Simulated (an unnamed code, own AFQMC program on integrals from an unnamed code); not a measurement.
# GeC (singlet): AFQMC on the coupled-cluster ladder at distance Ge1–C2 = 1.521 Å, cc-pVDZ, part 3 of 3

unnamed code, Gaussian basis, and an in-house AFQMC program on its integrals; all values are calculated; cc-pVDZ, frozen cores.

### 17 Phaseless AFQMC, CISD trial on UHF

It reads the integrals that the CCSD(T) run on this determinant wrote.

Launch:

```console
$ afqmc ham --method phaseless --trial cisd --walkers 170 --populations 1 --least-time 40 --time-step 0.005 --steps-per-block 50 --equilibration-blocks 28 --max-blocks 300 --target-error 0.00034 --factor-cut 1e-05 --start spin_pure --seed 5295 --release-times 0.24,0.51,0.99,1.62,2.4 --release-step 0.03 --release-every 4 --taylor-order 6
```

Log:

```text
orbitals 26  electrons 4 4  factors 201 of 462
reference energy -2112.95421415 Eh
CCSD correlation -0.18782466 Eh in 18 cycles, weight of the determinant in the CISD state 0.5867
energy of the start -2113.069632 Eh
 block  time / (1/Eh)  mean weight  energy / Eh
     1     0.250  0.9993  -2113.095721
     2     0.500  0.9996  -2113.112898
     3     0.750  1.0012  -2113.121105
     4     1.000  1.0001  -2113.130009
     5     1.250  0.9995  -2113.141369
     6     1.500  0.9999  -2113.143114
     7     1.750  1.0002  -2113.144649
     8     2.000  1.0006  -2113.152696
     9     2.250  1.0008  -2113.146987
    10     2.500  1.0005  -2113.141185
    17     4.250  0.9999  -2113.149606
    25     6.250  1.0005  -2113.158210
    33     8.250  0.9994  -2113.157633
    41    10.250  1.0010  -2113.182487
    49    12.250  0.9999  -2113.140524
    57    14.250  1.0005  -2113.142783
    65    16.250  1.0001  -2113.154656
    73    18.250  1.0005  -2113.142341
    81    20.250  1.0004  -2113.153465
    89    22.250  1.0013  -2113.158512
    97    24.250  0.9997  -2113.140833
   105    26.250  1.0000  -2113.150990
   113    28.250  1.0002  -2113.137364
   121    30.250  0.9994  -2113.156377
   129    32.250  0.9999  -2113.145496
   137    34.250  0.9993  -2113.156000
   145    36.250  1.0002  -2113.147242
   153    38.250  0.9989  -2113.152592
   161    40.250  1.0000  -2113.136288
   169    42.250  0.9994  -2113.149309
   177    44.250  1.0001  -2113.161495
   185    46.250  0.9993  -2113.152971
   193    48.250  1.0005  -2113.160610
   201    50.250  1.0008  -2113.147235
   209    52.250  1.0001  -2113.139930
   217    54.250  1.0002  -2113.143463
   225    56.250  1.0010  -2113.158161
   233    58.250  0.9998  -2113.161533
   241    60.250  1.0002  -2113.148995
   249    62.250  0.9987  -2113.142695
   257    64.250  0.9998  -2113.144419
   265    66.250  1.0001  -2113.153624
   273    68.250  0.9992  -2113.148891
   281    70.250  0.9992  -2113.149533
   289    72.250  1.0005  -2113.153103
   297    74.250  1.0004  -2113.147132
   305    76.250  0.9998  -2113.138269
   313    78.250  0.9996  -2113.144689
   321    80.250  1.0013  -2113.150513
blocks merged  error / Eh  count
     1  0.000444  300
     2  0.000555  150
     4  0.000649  75
     8  0.000751  37
    16  0.000730  18
    32  0.000661  9
released: time / (1/Eh)  energy / Eh  error  mean overlap
  0.24  -2113.153090  0.000860  1.0006
  0.51  -2113.153123  0.000852  1.0063
  0.99  -2113.155570  0.001002  1.0176
  1.62  -2113.156687  0.001030  1.0139
  2.40  -2113.158932  0.001317  1.0190
energy -2113.151182 +/- 0.000751 Eh
```

Energy -57501.7730 ± 0.0204 eV. Caveats: constraint bias not in the error; error above the target; no end.

### 18 Phaseless AFQMC, single-determinant trial on UHF

It reads the integrals that the CCSD(T) run on this determinant wrote.

Launch:

```console
$ afqmc ham --method phaseless --trial hf --walkers 340 --populations 1 --least-time 40 --time-step 0.005 --steps-per-block 20 --equilibration-blocks 112 --max-blocks 600 --target-error 0.00102 --factor-cut 1e-05 --start spin_pure --seed 2203 --taylor-order 6
```

Log:

```text
orbitals 26  electrons 4 4  factors 201 of 462
reference energy -2112.95421415 Eh
CCSD correlation -0.18782466 Eh in 18 cycles, weight of the determinant in the CISD state 0.5867
energy of the start -2112.946592 Eh
 block  time / (1/Eh)  mean weight  energy / Eh
     1     0.100  0.9995  -2112.979187
     2     0.200  1.0004  -2113.007550
     3     0.300  1.0008  -2113.030663
     4     0.400  1.0011  -2113.050258
     5     0.500  1.0011  -2113.061587
     6     0.600  1.0002  -2113.066456
     7     0.700  1.0008  -2113.079370
     8     0.800  1.0006  -2113.086726
     9     0.900  1.0007  -2113.104470
    10     1.000  1.0008  -2113.111743
    18     1.800  1.0004  -2113.132382
    35     3.500  0.9992  -2113.149334
    52     5.200  1.0004  -2113.165078
    69     6.900  1.0008  -2113.165992
    86     8.600  1.0006  -2113.144835
   103    10.300  1.0002  -2113.139445
   120    12.000  1.0004  -2113.151701
   137    13.700  0.9991  -2113.145353
   154    15.400  0.9995  -2113.181383
   171    17.100  0.9987  -2113.132246
   188    18.800  0.9999  -2113.138657
   205    20.500  0.9998  -2113.130345
   222    22.200  0.9963  -2113.122268
   239    23.900  1.0000  -2113.120510
   256    25.600  1.0008  -2113.155010
   273    27.300  1.0005  -2113.152712
   290    29.000  0.9990  -2113.140420
   307    30.700  1.0005  -2113.135828
   324    32.400  1.0018  -2113.154468
   341    34.100  0.9997  -2113.129960
   358    35.800  1.0004  -2113.126241
   375    37.500  0.9990  -2113.101647
   392    39.200  1.0001  -2113.123092
   409    40.900  1.0008  -2113.142535
   426    42.600  1.0002  -2113.132033
   443    44.300  1.0006  -2113.146841
   460    46.000  0.9992  -2113.138646
   477    47.700  0.9996  -2113.133722
   494    49.400  0.9990  -2113.139268
   511    51.100  0.9991  -2113.114962
   528    52.800  0.9991  -2113.139282
   545    54.500  1.0002  -2113.141182
   562    56.200  1.0004  -2113.117684
   579    57.900  1.0011  -2113.139664
   596    59.600  0.9995  -2113.145232
   613    61.300  1.0006  -2113.126244
   630    63.000  0.9995  -2113.146733
   647    64.700  0.9998  -2113.122021
   664    66.400  1.0002  -2113.148787
   681    68.100  1.0008  -2113.135562
   698    69.800  1.0001  -2113.136289
blocks merged  error / Eh  count
     1  0.000464  600
     2  0.000608  300
     4  0.000787  150
     8  0.000936  75
    16  0.001100  37
    32  0.001301  18
    64  0.001294  9
energy -2113.134170 +/- 0.001301 Eh
```

Energy -57501.3101 ± 0.0354 eV. Caveats: constraint bias not in the error; no end.

### 19 Free-projection AFQMC, CISD trial on UHF

It reads the integrals that the CCSD(T) run on this determinant wrote.

Launch:

```console
$ afqmc ham --method free --trial cisd --walkers 170 --time-step 0.03 --max-blocks 80 --target-error 0.00034 --factor-cut 1e-05 --seed 6420 --times 0,0.3,0.6,1.2,1.8,2.4,3.6,4.8,6 --taylor-order 8
```

Log:

```text
orbitals 26  electrons 4 4  factors 201 of 462
reference energy -2112.95421415 Eh
CCSD correlation -0.18782466 Eh in 18 cycles, weight of the determinant in the CISD state 0.5867
repeat  energy at the last time / Eh  error
    10  -2113.152871  0.001708
    20  -2113.157738  0.002331
    30  -2113.157500  0.002532
    40  -2113.157801  0.002024
    50  -2113.158694  0.001820
    60  -2113.157476  0.001696
    70  -2113.158275  0.001524
    80  -2113.158205  0.001425
time / (1/Eh)  energy / Eh  error  mean overlap
  0.00  -2113.141847  0.000384  1.7044
  0.30  -2113.148415  0.000452  1.6987
  0.60  -2113.151691  0.000506  1.7002
  1.20  -2113.154808  0.000538  1.7012
  1.80  -2113.156820  0.000565  1.6986
  2.40  -2113.157279  0.000680  1.7023
  3.60  -2113.156056  0.000946  1.7717
  4.80  -2113.157657  0.001371  1.8119
  6.00  -2113.158205  0.001425  1.8279
energy -2113.158205 +/- 0.001425 Eh
```

Energy -57501.9641 ± 0.0388 eV. The run doesn't count as converged. Caveats: remainder of the start not in the error; start is not spin pure; error above the target; no end.

### 20 Phaseless AFQMC, CISD trial on UHF (settings varied)

It reads the integrals that the CCSD(T) run on this determinant wrote.

Launch:

```console
$ afqmc ham --method phaseless --trial cisd --walkers 20 --populations 1 --least-time 40 --time-step 0.02 --steps-per-block 5 --equilibration-blocks 60 --max-blocks 600 --target-error 0.00068 --factor-cut 1e-05 --start spin_pure --seed 4760 --taylor-order 8
```

Log:

```text
orbitals 26  electrons 4 4  factors 201 of 462
reference energy -2112.95421415 Eh
CCSD correlation -0.18782466 Eh in 18 cycles, weight of the determinant in the CISD state 0.5867
energy of the start -2113.069632 Eh
 block  time / (1/Eh)  mean weight  energy / Eh
     1     0.100  0.9941  -2113.081301
     2     0.200  0.9983  -2113.091393
     3     0.300  0.9895  -2113.096090
     4     0.400  1.0131  -2113.097693
     5     0.500  1.0007  -2113.099764
     6     0.600  1.0049  -2113.103934
     7     0.700  1.0034  -2113.118957
     8     0.800  1.0008  -2113.123272
     9     0.900  1.0001  -2113.137639
    10     1.000  1.0226  -2113.167878
    17     1.700  1.0053  -2113.186707
    33     3.300  1.0026  -2113.160670
    49     4.900  1.0086  -2113.180662
    65     6.500  0.9930  -2113.143244
    81     8.100  1.0004  -2113.163763
    97     9.700  1.0007  -2113.147321
   113    11.300  1.0037  -2113.163697
   129    12.900  1.0007  -2113.169408
   145    14.500  0.9942  -2113.191808
   161    16.100  1.0022  -2113.155153
   177    17.700  1.0162  -2113.234897
   193    19.300  1.0060  -2113.147591
   209    20.900  0.9975  -2113.152136
   225    22.500  1.0042  -2113.152623
   241    24.100  1.0046  -2113.129927
   257    25.700  1.0119  -2113.135081
   273    27.300  1.0090  -2113.180820
   289    28.900  1.0105  -2113.154336
   305    30.500  1.0051  -2113.135762
   321    32.100  1.0136  -2113.121814
   337    33.700  0.9967  -2113.144618
   353    35.300  0.9924  -2113.151846
   369    36.900  0.9928  -2113.155764
   385    38.500  0.9894  -2113.148053
   401    40.100  1.0048  -2113.185876
   417    41.700  0.9802  -2113.202527
   433    43.300  1.0045  -2113.156260
   449    44.900  1.0060  -2113.154171
   465    46.500  1.0034  -2113.140410
   481    48.100  0.9960  -2113.117200
   497    49.700  1.0049  -2113.139458
   513    51.300  0.9984  -2113.139808
   529    52.900  1.0041  -2113.157706
   545    54.500  1.0057  -2113.145825
   561    56.100  1.0179  -2113.202775
   577    57.700  0.9878  -2113.138929
   593    59.300  1.0003  -2113.149480
   609    60.900  0.9773  -2113.154162
   625    62.500  1.0101  -2113.189014
   641    64.100  1.0043  -2113.180282
   657    65.700  0.9982  -2113.128105
blocks merged  error / Eh  count
     1  0.001106  600
     2  0.001497  300
     4  0.002015  150
     8  0.002600  75
    16  0.003313  37
    32  0.003180  18
    64  0.003663  9
energy -2113.157239 +/- 0.003313 Eh
```

Energy -57501.9378 ± 0.0902 eV. The run doesn't count as converged. Caveats: constraint bias not in the error; error above the target; no end.

### 21 Phaseless AFQMC, CISD trial on UHF (settings varied)

It reads the integrals that the CCSD(T) run on this determinant wrote.

Launch:

```console
$ afqmc ham --method phaseless --trial cisd --walkers 2 --populations 1 --least-time 40 --time-step 0.04 --steps-per-block 5 --equilibration-blocks 15 --max-blocks 300 --target-error 0.00068 --factor-cut 1e-05 --start determinant --seed 8667 --release-times 0.5,1,2 --release-step 0.02 --release-every 5 --taylor-order 8
```

Log:

```text
orbitals 26  electrons 4 4  factors 201 of 462
reference energy -2112.95421415 Eh
CCSD correlation -0.18782466 Eh in 18 cycles, weight of the determinant in the CISD state 0.5867
energy of the start -2113.142039 Eh
 block  time / (1/Eh)  mean weight  energy / Eh
     1     0.200  1.0157  -2113.140659
     2     0.400  1.0289  -2113.139243
     3     0.600  1.0044  -2113.144125
     4     0.800  1.0309  -2113.141004
     5     1.000  1.0143  -2113.138689
     6     1.200  0.9798  -2113.144558
     7     1.400  0.9743  -2113.144110
     8     1.600  1.0110  -2113.138814
     9     1.800  0.9299  -2113.146456
    10     2.000  0.9993  -2113.146444
    15     3.000  0.9462  -2113.130644
    22     4.400  1.0685  -2113.155316
    29     5.800  0.9946  -2113.136746
    36     7.200  0.9685  -2113.154038
    43     8.600  1.0462  -2113.144768
    50    10.000  0.9478  -2113.279720
    57    11.400  1.0846  -2113.245196
    64    12.800  0.9982  -2113.134404
    71    14.200  0.9622  -2113.132221
    78    15.600  1.0394  -2113.138171
    85    17.000  1.0494  -2113.134775
    92    18.400  0.9536  -2113.121408
    99    19.800  0.8761  -2113.020916
   106    21.200  0.9038  -2113.103844
   113    22.600  1.0053  -2113.131099
   120    24.000  0.9670  -2113.133206
   127    25.400  1.0287  -2113.199542
   134    26.800  1.0534  -2113.139531
   141    28.200  0.9371  -2113.137131
   148    29.600  1.0336  -2113.186967
   155    31.000  1.0649  -2113.149578
   162    32.400  1.0180  -2113.093449
   169    33.800  1.0064  -2113.141711
   176    35.200  1.0215  -2113.243705
   183    36.600  1.0052  -2113.276509
   190    38.000  1.0206  -2113.204280
   197    39.400  1.0214  -2113.164262
   204    40.800  1.0205  -2113.115222
   211    42.200  0.9906  -2113.110017
   218    43.600  1.0937  -2113.088914
   225    45.000  1.0066  -2113.171620
   232    46.400  1.0339  -2113.148494
   239    47.800  0.9258  -2113.079027
   246    49.200  1.1319  -2113.208457
   253    50.600  1.0044  -2113.104485
   260    52.000  0.9723  -2113.160361
   267    53.400  0.8716  -2113.246440
   274    54.800  1.0092  -2113.327447
   281    56.200  0.9460  -2113.130481
   288    57.600  0.8219  -2113.134919
   295    59.000  0.9751  -2113.135327
   302    60.400  1.0274  -2113.223337
   309    61.800  0.8790  -2113.116484
blocks merged  error / Eh  count
     1  0.003739  300
     2  0.004910  150
     4  0.006258  75
     8  0.008123  37
    16  0.009247  18
    32  0.009369  9
released: time / (1/Eh)  energy / Eh  error  mean overlap
  0.50  -2113.169851  0.007731  0.9933
  1.00  -2113.173918  0.009942  0.9661
  2.00  -2113.171107  0.008193  0.9028
energy -2113.163137 +/- 0.009247 Eh
```

Energy -57502.0983 ± 0.2516 eV. The run doesn't count as converged. Caveats: constraint bias not in the error; error above the target; no end.

### 22 AFQMC on the ladder

On the RHF determinant, counted from CCSD(T) (a yardstick, not exact):

| level | energy (eV) | from CCSD(T) (meV) | statistical error (meV) |
| --- | --- | --- | --- |
| HF | -57495.0436 | +6884.9 |  |
| MP2 | -57500.7739 | +1154.7 |  |
| CCSD | -57501.4332 | +495.3 |  |
| CCSD(T) | -57501.9285 | 0.0 |  |
| Phaseless AFQMC, single-determinant trial, step 0.005, 340 walkers | -57501.7611 | +167.4 | 66.3 |

On the UHF determinant, counted from CCSD(T) (a yardstick, not exact):

| level | energy (eV) | from CCSD(T) (meV) | statistical error (meV) |
| --- | --- | --- | --- |
| HF | -57496.4132 | +5483.0 |  |
| MP2 | -57500.3762 | +1520.0 |  |
| CCSD | -57501.5242 | +372.0 |  |
| CCSD(T) | -57501.8962 | 0.0 |  |
| Phaseless AFQMC, CISD trial, step 0.005, 170 walkers | -57501.7730 | +123.2 | 20.4 |
| Phaseless AFQMC, single-determinant trial, step 0.005, 340 walkers | -57501.3101 | +586.1 | 35.4 |

The functionals' totals stand on their own zeros and serve differences with other points: PBE -57537.136 eV; r2SCAN -57546.064 eV; PBE0 -57538.405 eV; B3LYP -57548.189 eV; wB97M-V -57543.327 eV; B2PLYP -57534.408 eV.

### 23 Results

This closing draws on all 3 parts.

| quantity | value |
| --- | --- |
| Phaseless AFQMC, single-determinant trial on RHF from CCSD(T) | +167.4 ± 66.3 meV |
| Phaseless AFQMC, CISD trial on UHF from CCSD(T) | +123.2 ± 20.4 meV |
| Phaseless AFQMC, single-determinant trial on UHF from CCSD(T) | +586.1 ± 35.4 meV |

What this shows: On UHF the phaseless walk with the CISD trial lies +123.2 meV from CCSD(T), 6 times its error bar. A single-determinant trial moves the result by +462.9 meV. Error bars are statistical and leave out the constraint, the time step and what remains of the start.
